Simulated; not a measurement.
Working through a relaxed scan of one distance of GeH₃O, SMILES [O][GeH3]

Program: the Python package of the program (0.2.0).

Typed at the interpreter:
```pycon
>>> import warnings
>>> import dft as az
>>> from ase import Atoms
>>> import numpy as np
>>> warnings.simplefilter("ignore", az.DeckWarning)
>>> atoms = Atoms(["O", "Ge", "H", "H", "H"], positions=[
...     [-1.4758, 0.3749, 0.7499],
...     [0.0302, -0.0207, -0.0246],
...     [-0.174, -0.0727, -1.5768],
...     [0.5654, -1.3943, 0.4917],
...     [1.104, 1.0392, 0.3184],
... ])
>>> system = az.Crystal.molecule_from_ase(atoms)
>>> job = (
...     system.calculation()
...     .basis(gaussian="def2-SVP")
...     .functional("PBE0")
...     .spin("collinear", total=1)
... )
>>> symbols = [site.symbol for site in system.cartesian_sites]
>>> pairs = [(0, 1), (1, 2), (1, 3), (1, 4)]
>>> print("held (A)   E (eV)        ", "  ".join(f"{symbols[i]}{i}-{symbols[j]}{j}" for i, j in pairs))
held (A)   E (eV)         O0-Ge1  Ge1-H2  Ge1-H3  Ge1-H4
>>> for length in [1.6, 1.74, 1.88, 2.09, 2.35]:
...     summary = job.relax(constraints=[az.DistanceConstraint((0, 1), at=length)], force_tolerance=0.02, max_steps=60).run(threads=1).report
...     xyz = np.array(summary["positions_ang"])
...     print(f"{length:6.2f} {summary['free_energy_ev']:14.5f}  ", "  ".join(f"{np.linalg.norm(xyz[i] - xyz[j]):.3f}" for i, j in pairs))
...
  1.60   -58593.12748   1.600  1.545  1.545  1.558
  1.74   -58593.68956   1.740  1.540  1.539  1.543
  1.88   -58593.65917   1.880  1.537  1.537  1.536
  2.09   -58593.11786   2.090  1.533  1.534  1.533
  2.35   -58592.19904   2.350  1.531  1.531  1.531
```

These settings explore the input space; basis and method may be short of convergence. The energies are electronic: no zero-point or thermal terms, and the basis set is short of its limit. The species is open-shell (spin multiplicity 2). The script silences the warnings on its input, which a real study should read. The whole script took 3.5 min on 1 thread of Intel(R) Xeon(R) Platinum 8259CL CPU @ 2.50GHz (Skylake/Cascade Lake), on a shared host, peak memory 0.25 GiB.

(Lines on the test bed's own set-up are left out of the output.)
